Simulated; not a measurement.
# HoSi3: the cost of one run

Computed with an electronic-structure code (DFT PBE, scalar-relativistic, plane waves, PAW; 4f electrons in the core of a trivalent norm-conserving potential, unless a step's input says otherwise).

1 further run of the same task is left out (it didn't finish).

### Step 1. Starting point

Symmetry: Im-3m, No. 229, cubic system. Conventional cell: a = 5.511 Å, b = 5.511 Å, c = 5.511 Å, α = 90.00°, β = 90.00°, γ = 90.00°. Around Ho (site symmetry m-3m) lie 6 Si at 2.76 Å. Si (site symmetry 4/mmm) has 2 Ho at 2.76 Å and 4 Si at 2.76 Å in its first shell of neighbours.

Coordinates:

```
CELL_PARAMETERS angstrom
-2.75569 2.75569 2.75569
2.75569 -2.75569 2.75569
2.75569 2.75569 -2.75569
ATOMIC_POSITIONS crystal
Ho 0.00000 0.00000 0.00000
Si 0.00000 0.50000 0.50000
Si 0.50000 0.00000 0.50000
Si 0.50000 0.50000 0.00000
```

Recipe of the guess: random cell by space group and Wyckoff sites (Im-3m, No. 229). The dimensions are guesses.

### Step 2. A first look at the guess

input.yaml reads:

```yaml
crystal:
  lattice:
    - [-2.75568503, 2.75568503, 2.75568503]
    - [2.75568503, -2.75568503, 2.75568503]
    - [2.75568503, 2.75568503, -2.75568503]
  atoms:
    - { symbol: Ho, position: [0.0, 0.0, 0.0] }
    - { symbol: Si, position: [0.0, 0.5, 0.5] }
    - { symbol: Si, position: [0.5, 0.0, 0.5] }
    - { symbol: Si, position: [0.5, 0.5, 0.0] }
basis:
  ecutwfc: 690
kpoints:
  mp_grid: { grid: [4, 4, 4] }
hamiltonian:
  xc: pbe
  pseudopotentials:
    kind: paw
    paw: { Ho: "pseudopotentials/pbe/nc/lanthanide_3plus/Ho.nc.paw" }
scf:
  occupations: { method: gaussian, width: 0.1 }
  lower_state_search: "off"
output:
  forces: true
  stress: true
  eigenvalues: true
```

Run with:

```
dft run input.yaml --threads 1 --pin off --max-ram 2560MiB --backend cpu --events-out ev --progress --plain --runs-dir out
```

**Question.** How long does this run take on 1 thread of Arm Neoverse V1, shared host, and how much memory does it need?

About 1.9 s, with a peak of 0.34 GiB.
